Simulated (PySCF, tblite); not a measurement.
# C₅H₁₁ClGeSi: geometry, infrared bands and NMR shifts

Aim: predict the infrared bands and NMR shifts of C₅H₁₁ClGeSi (`CC1=C[SiH2][C@H]1[CH2][GeH2][Cl]`).

Computed with tblite 0.8.0 and PySCF 2.14.0, with density-fitted response routines of our own, on a single molecule in the gas phase. Atoms count from 0, in the outputs and in this text.

### 1 The starting structure

19 atoms, charge 0, multiplicity 1; geometry from: force field or distance geometry start.

Bonds of the start (Å): C0–C1 1.49, C1–C2 1.38, C2–Si3 1.83, Si3–C4 1.75, C4–C5 1.54, C5–Ge6 1.96, Ge6–Cl7 2.17, C4–C1 1.52, C0–H8 1.11, C0–H9 1.10, C0–H10 1.11, C2–H11 1.10, Si3–H12 1.48, Si3–H13 1.47, C4–H14 1.10, C5–H15 1.10, C5–H16 1.12, Ge6–H17 1.55, Ge6–H18 1.55.

### 2 Optimising the geometry with GFN2-xTB

The job: settings as JSON, then the geometry in Å.

```
{"job": {"kind": "relax", "xc": "GFN2-xTB", "basis": "xTB"}, "charge": 0, "multiplicity": 1}
C     -1.921100     1.256500     1.525900
C     -1.421900     0.260000     0.538600
C     -2.012600    -0.416800    -0.510800
Si    -0.531200    -1.379700    -0.999600
C     -0.070600    -0.409000     0.382700
C      1.024300     0.621200     0.066100
Ge     2.789600    -0.217400    -0.056500
Cl     3.264600    -1.195100     1.824700
H     -2.786800     0.828600     2.080400
H     -1.134000     1.524100     2.252700
H     -2.256900     2.170300     0.984000
H     -3.028100    -0.387900    -0.924700
H     -0.673300    -2.814800    -0.664000
H      0.039600    -0.951800    -2.279400
H      0.172200    -1.017600     1.267200
H      0.817000     1.172500    -0.862800
H      1.077000     1.367700     0.896400
H      2.788100    -1.270000    -1.198300
H      3.854400     0.868300    -0.341200
```

Started as:

```bash
$ OMP_NUM_THREADS=1 python probes_run.py task.json out
```

The driver reads the jobs from task.json and runs them one after another.

The program printed:

```text
step      E/eV     max force
  0    -666.03717    5.839
  1    -666.51594    1.012
  2    -666.59700    0.725
  3    -666.70587    0.729
  4    -666.75317    0.590
  5    -666.80121    0.405
  6    -666.82870    0.272
  7    -666.84736    0.295
  8    -666.86297    0.290
  9    -666.87470    0.219
 10    -666.88207    0.182
 11    -666.88572    0.107
 12    -666.88779    0.121
 13    -666.88932    0.105
 14    -666.89057    0.092
 15    -666.89157    0.070
 16    -666.89236    0.070
 17    -666.89303    0.073
 18    -666.89360    0.056
 19    -666.89402    0.044
 20    -666.89431    0.034
 21    -666.89454    0.041
 22    -666.89478    0.036
 23    -666.89503    0.041
 24    -666.89527    0.036
 25    -666.89549    0.041
 26    -666.89571    0.039
 27    -666.89594    0.034
 28    -666.89616    0.034
 29    -666.89636    0.034
 30    -666.89656    0.033
 31    -666.89674    0.031
 32    -666.89687    0.026
 33    -666.89695    0.023
 34    -666.89702    0.019
 35    -666.89709    0.025
 36    -666.89718    0.024
 37    -666.89726    0.021
 38    -666.89734    0.023
 39    -666.89742    0.024
 40    -666.89752    0.023
 41    -666.89763    0.024
 42    -666.89774    0.022
 43    -666.89784    0.024
 44    -666.89794    0.025
 45    -666.89806    0.026
 46    -666.89819    0.035
 47    -666.89834    0.034
 48    -666.89850    0.030
 49    -666.89867    0.037
 50    -666.89887    0.033
 51    -666.89908    0.034
 52    -666.89928    0.030
 53    -666.89948    0.037
 54    -666.89971    0.041
 55    -666.89997    0.035
 56    -666.90021    0.036
 57    -666.90041    0.033
 58    -666.90062    0.041
 59    -666.90092    0.046
 60    -666.90140    0.078
 61    -666.90212    0.091
 62    -666.90286    0.078
 63    -666.90271    0.126
 64    -666.90373    0.065
 65    -666.90409    0.045
 66    -666.90452    0.043
 67    -666.90546    0.053
 68    -666.90597    0.064
 69    -666.90659    0.053
 70    -666.90712    0.068
 71    -666.90777    0.093
 72    -666.90799    0.141
 73    -666.90885    0.072
 74    -666.90951    0.058
 75    -666.91062    0.075
 76    -666.91140    0.096
 77    -666.91224    0.077
 78    -666.91323    0.062
 79    -666.91406    0.089
 80    -666.91474    0.101
 81    -666.91603    0.075
 82    -666.91786    0.057
 83    -666.91850    0.059
 84    -666.91958    0.076
 85    -666.92088    0.090
 86    -666.92254    0.095
 87    -666.92357    0.138
 88    -666.92496    0.072
 89    -666.92574    0.074
 90    -666.92634    0.045
 91    -666.92677    0.044
 92    -666.92715    0.038
 93    -666.92739    0.029
 94    -666.92754    0.024
 95    -666.92767    0.026
 96    -666.92787    0.032
 97    -666.92809    0.038
 98    -666.92825    0.031
 99    -666.92835    0.024
100    -666.92842    0.026
101    -666.92852    0.029
102    -666.92868    0.042
103    -666.92889    0.044
104    -666.92907    0.035
105    -666.92921    0.025
106    -666.92932    0.033
107    -666.92946    0.033
108    -666.92965    0.039
109    -666.92987    0.037
110    -666.93006    0.030
111    -666.93022    0.028
112    -666.93039    0.043
113    -666.93065    0.058
114    -666.93095    0.051
115    -666.93118    0.024
116    -666.93131    0.022
117    -666.93140    0.023
118    -666.93152    0.032
119    -666.93171    0.033
120    -666.93196    0.030
121    -666.93217    0.028
122    -666.93230    0.028
123    -666.93238    0.019
124    -666.93244    0.016
125    -666.93249    0.013
126    -666.93253    0.013
127    -666.93256    0.011
128    -666.93258    0.009
```

Relaxation path: (not every step is listed)

```tsv
step	energy from step 0 (eV)	largest force (eV/Å)
0	0.0000	5.8390
1	-0.4788	1.0125
2	-0.5598	0.7246
3	-0.6687	0.7294
4	-0.7160	0.5904
5	-0.7640	0.4046
6	-0.7915	0.2720
7	-0.8102	0.2951
8	-0.8258	0.2899
19	-0.8569	0.0439
30	-0.8594	0.0330
41	-0.8605	0.0243
52	-0.8621	0.0301
63	-0.8655	0.1264
74	-0.8723	0.0582
85	-0.8837	0.0903
96	-0.8907	0.0324
107	-0.8923	0.0333
118	-0.8944	0.0323
123	-0.8952	0.0191
124	-0.8953	0.0161
125	-0.8953	0.0132
126	-0.8954	0.0127
127	-0.8954	0.0112
128	-0.8954	0.0094
```

Distances of close pairs at the start and the end, largest changes first:

```tsv
bond	before (Å)	after (Å)	change (Å)
Si3–C4	1.751	1.932	+0.182
Ge6–Cl7	2.173	2.105	-0.067
C2–Si3	1.833	1.882	+0.049
C1–C2	1.381	1.341	-0.040
Ge6–H17	1.553	1.515	-0.038
Ge6–H18	1.547	1.520	-0.027
C0–H8	1.114	1.088	-0.026
C5–Ge6	1.958	1.982	+0.024
```

The next job starts from the end point, and lists it.

### 3 Infrared spectrum with GFN2-xTB

The job: settings as JSON, then the geometry in Å.

```
{"job": {"kind": "ir", "xc": "GFN2-xTB", "basis": "xTB"}, "charge": 0, "multiplicity": 1}
C     -1.923080     1.250248     1.441292
C     -1.452148     0.187323     0.518243
C     -2.107264    -0.507838    -0.422992
Si    -0.614237    -1.525665    -0.948926
C     -0.035359    -0.347762     0.469447
C      1.018626     0.698494     0.139021
Ge     2.806739    -0.109316    -0.141583
Cl     3.273047    -1.345030     1.497736
H     -2.994407     1.408023     1.337950
H     -1.699094     0.976886     2.472752
H     -1.409924     2.189298     1.230498
H     -3.151071    -0.420109    -0.680799
H     -0.578017    -2.954951    -0.646014
H     -0.032152    -1.246833    -2.264139
H      0.238043    -0.843237     1.406299
H      0.728852     1.242593    -0.761607
H      1.100108     1.431910     0.948439
H      2.895920    -0.989321    -1.371686
H      3.925612     0.914538    -0.242560
```

The program printed:

```text
mode    cm-1     km/mol
  1      25.4      0.43
  2      58.6      0.99
  3      82.1      0.19
  4     100.9      0.46
  5     130.5      0.13
  6     154.8      0.76
  7     193.2      2.53
  8     252.1      1.14
  9     337.9      1.84
 10     371.6     41.66
 11     406.9     45.05
 12     445.9     29.07
 13     454.6      1.37
 14     501.8     21.30
 15     519.3     49.18
 16     590.7     25.83
 17     607.5    148.73
 18     633.3     50.25
 19     657.5     35.76
 20     682.5    396.53
 21     772.4    124.19
 22     786.6     46.80
 23     809.1     68.80
 24     818.8    102.13
 25     823.7    240.50
 26     895.2     25.07
 27     993.5     12.05
 28    1006.3      2.81
 29    1043.1     22.17
 30    1095.6      6.64
 31    1127.7      5.20
 32    1150.4      8.03
 33    1203.6      6.38
 34    1262.4     17.63
 35    1302.8      8.75
 36    1390.8      8.19
 37    1455.9      1.64
 38    1471.2      6.91
 39    1474.9      6.31
 40    1639.1     66.83
 41    1829.8    285.29
 42    1901.6    469.45
 43    2233.6    352.76
 44    2269.6    266.75
 45    2905.0     27.60
 46    2917.6     74.33
 47    2958.9     26.96
 48    2989.6     24.05
 49    3004.9     23.14
 50    3033.8     29.77
 51    3069.9     77.80
```

Which atoms move in the most intense modes:

```tsv
cm⁻¹	km/mol	atoms
608	148.7	H13 37 %, H12 26 %, H18 17 %
682	396.5	H18 26 %, H17 19 %, C5 15 %, C4 11 %
772	124.2	H13 43 %, H12 39 %, C2 10 %
824	240.5	H17 40 %, H18 35 %
1830	285.3	H18 72 %, H17 27 %
1902	469.4	H17 72 %, H18 27 %
2234	352.8	H13 94 %
2270	266.8	H12 94 %
```

### 4 Nuclear shieldings: PBE0/pcSseg-1

Settings changed since step 3:

```diff
@@ -1,2 +1,2 @@
-{"job": {"kind": "ir", "xc": "GFN2-xTB", "basis": "xTB"}, "charge": 0, "multiplicity": 1}
+{"job": {"kind": "nmr", "xc": "PBE0", "basis": "pcSseg-1"}, "charge": 0, "multiplicity": 1}
 C     -1.923080     1.250248     1.441292
```

With the program's defaults for keys left out, this is: GIAO PBE0/pcSseg-1 NMR shielding, non-relativistic, gas phase.

The program printed:

```text
coarse grid: 73240 points
cycle   1  E = -3022.6885945535  dE =  1.845e-01  |g| = 9.862e-01  |ddm| = 4.103e+00
cycle   2  E = -3022.6220783592  dE =  6.652e-02  |g| = 1.097e+00  |ddm| = 1.445e+00
cycle   3  E = -3022.7951535082  dE = -1.731e-01  |g| = 1.077e-01  |ddm| = 9.658e-01
cycle   4  E = -3022.7975248526  dE = -2.371e-03  |g| = 4.971e-02  |ddm| = 1.684e-01
cycle   5  E = -3022.7981035939  dE = -5.787e-04  |g| = 1.152e-02  |ddm| = 5.725e-02
cycle   6  E = -3022.7981334786  dE = -2.988e-05  |g| = 4.429e-03  |ddm| = 1.570e-02
cycle   7  E = -3022.7981381918  dE = -4.713e-06  |g| = 1.036e-03  |ddm| = 4.650e-03
final grid: 151848 points
cycle   8  E = -3022.7981270048  dE =  1.821e-07  |g| = 1.486e-03  |ddm| = 3.454e-03
cycle   9  E = -3022.7981260824  dE =  9.224e-07  |g| = 2.465e-03  |ddm| = 3.689e-03
cycle  10  E = -3022.7981275367  dE = -1.454e-06  |g| = 2.524e-04  |ddm| = 2.297e-03
cycle  11  E = -3022.7981275537  dE = -1.697e-08  |g| = 4.307e-05  |ddm| = 3.065e-04
cycle  12  E = -3022.7981275540  dE = -3.101e-10  |g| = 4.416e-06  |ddm| = 4.105e-05
converged SCF energy = -3022.7981275540

GIAO shielding tensors (ppm)
atom      isotropic    diamagn.    paramagn.     s11        s22        s33       span
  0 C      164.980     245.544     -80.564    147.571    159.871    187.497     39.927
  1 C        6.842     265.375    -258.533   -114.989      0.678    134.835    249.824
  2 C       54.626     255.522    -200.896    -44.210     58.469    149.619    193.828
  3 Si     395.929     881.482    -485.553    353.664    401.341    432.783     79.120
  4 C      154.156     252.291     -98.135    140.553    147.856    174.058     33.505
  5 C      162.013     250.909     -88.897    146.385    167.435    172.218     25.832
  6 Ge    1362.224    2754.259   -1392.035   1210.585   1361.181   1514.905    304.321
  7 Cl    1057.679    1148.620     -90.941   1001.659   1067.066   1104.312    102.652
  8 H       29.564      28.118       1.447     25.624     27.876     35.193      9.570
  9 H       29.849      28.823       1.027     25.703     28.594     35.251      9.548
 10 H       29.464      29.686      -0.222     24.899     29.537     33.955      9.056
 11 H       25.903      33.005      -7.102     24.488     24.931     28.289      3.802
 12 H       26.806      29.936      -3.130     23.748     24.951     31.718      7.970
 13 H       27.158      30.480      -3.322     23.903     26.667     30.905      7.001
 14 H       29.257      34.157      -4.900     24.279     31.318     32.174      7.895
 15 H       30.853      32.565      -1.712     26.990     29.378     36.192      9.202
 16 H       29.624      31.957      -2.333     24.072     29.481     35.319     11.247
 17 H       26.494      28.289      -1.796     20.046     21.822     37.612     17.566
 18 H       26.356      27.190      -0.834     19.018     21.485     38.565     19.547
```

It took 86 s on 1 thread of Arm Neoverse N1, shared host; peak memory 0.98 GiB.

The references, computed at this level on geometries of the same kind, shield at (ppm): 1H TMS 31.72, 13C TMS 186.9, 29Si TMS 349.2, 73Ge GeMe4 1331, 35Cl HCl 950. Their shielding less the atom's gives the shift. The references are single molecules in the gas phase. Atoms listed in one row are averaged.

```tsv
atoms	environment	σ (ppm)	δ (ppm)
C1	fully substituted alkene carbon	6.8	180.1
C2	alkene CH	54.6	132.3
C4	allylic sp3 CH bonded to Si	154.2	32.8
C5	sp3 CH2 bonded to Ge	162.0	24.9
C0	allylic methyl carbon	165.0	21.9
H11	hydrogen on an alkene CH	25.90	5.81
H18	hydrogen on a germanium bonded to C, Cl	26.36	5.36
H17	hydrogen on a germanium bonded to C, Cl	26.49	5.22
H12	hydrogen on a silicon bonded to 2 C, in a 4-membered ring	26.81	4.91
H13	hydrogen on a silicon bonded to 2 C, in a 4-membered ring	27.16	4.56
H14	hydrogen on an allylic sp3 CH bonded to Si	29.26	2.46
H16	hydrogen on an sp3 CH2 bonded to Ge	29.62	2.09
H8, H9, H10	hydrogen on an allylic methyl carbon	29.63	2.09
H15	hydrogen on an sp3 CH2 bonded to Ge	30.85	0.86
Si3	silicon bonded to 2 C, 2 H, in a 4-membered ring	395.9	-46.8
Ge6	germanium bonded to C, Cl, 2 H	1362	-31
Cl7	chlorine bonded to Ge	1058	-108
```

Charges from the same density, by scheme (e):

```tsv
atoms	Mulliken	IAO	Hirshfeld	ESP fit
C0	-0.12	-0.44	-0.11	-0.47
C1	-0.23	0.05	0.03	0.28
C2	-0.30	-0.45	-0.16	-0.53
Si3	0.69	0.72	0.32	0.48
C4	-0.48	-0.36	-0.12	-0.27
C5	-0.43	-0.49	-0.15	-0.14
Ge6	0.48	0.68	0.36	0.22
Cl7	-0.34	-0.32	-0.16	-0.21
```

Mayer bond orders: C0–C1 1.06, C1–C2 1.79, C2–Si3 0.95, Si3–C4 0.88, C4–C5 0.97, C5–Ge6 0.96, Ge6–Cl7 0.94, C4–C1 0.97.

Ring of atoms C1, C2, Si3, C4: NICS(0) 0.5, NICS(1) -2.6, NICS(1)zz 3.5 ppm (means of both faces).

### 5 Summary of results

| quantity | value |
| --- | --- |
| strongest single infrared mode (GFN2-xTB) | 1902 cm⁻¹, 469 km/mol |
| zero-point energy (GFN2-xTB) | 84.1 kcal/mol |
| 13C shifts against TMS (PBE0/pcSseg-1) | 180.1, 132.3, 32.8, 24.9, 21.9 ppm |
| 1H shifts against TMS (PBE0/pcSseg-1, means over atoms taken as alike) | 5.81, 5.36, 5.22, 4.91, 4.56, 2.46, 2.09, 2.09, 0.86 ppm |
| 29Si shifts against TMS (PBE0/pcSseg-1) | -46.8 ppm |
| 73Ge shifts against GeMe4 (PBE0/pcSseg-1) | -31 ppm |
| 35Cl shifts against HCl (PBE0/pcSseg-1) | -108 ppm |

In words: Over 128 steps the energy fell by 0.895 eV; of the close pairs, Si3–C4 changed most, 1.751 to 1.932 Å. No mode is imaginary among the 51: a minimum at this level. The strongest single mode, at 1902 cm⁻¹, moves mainly H17. Unscaled tight-binding wavenumbers are off by several per cent, some by more. Its intensities can rank the bands wrongly. The most deshielded hydrogen is H11 (hydrogen on an alkene CH), at 5.81 ppm: a vinylic proton, deshielded by the sp2 carbon and the C=C anisotropy. At PBE0/pcSseg-1: Shielding is most anisotropic at Ge6 (span 304 ppm, paramagnetic term -1392 ppm). Spin-orbit coupling is left out, which matters for shieldings and couplings at and beside the heavy atoms.
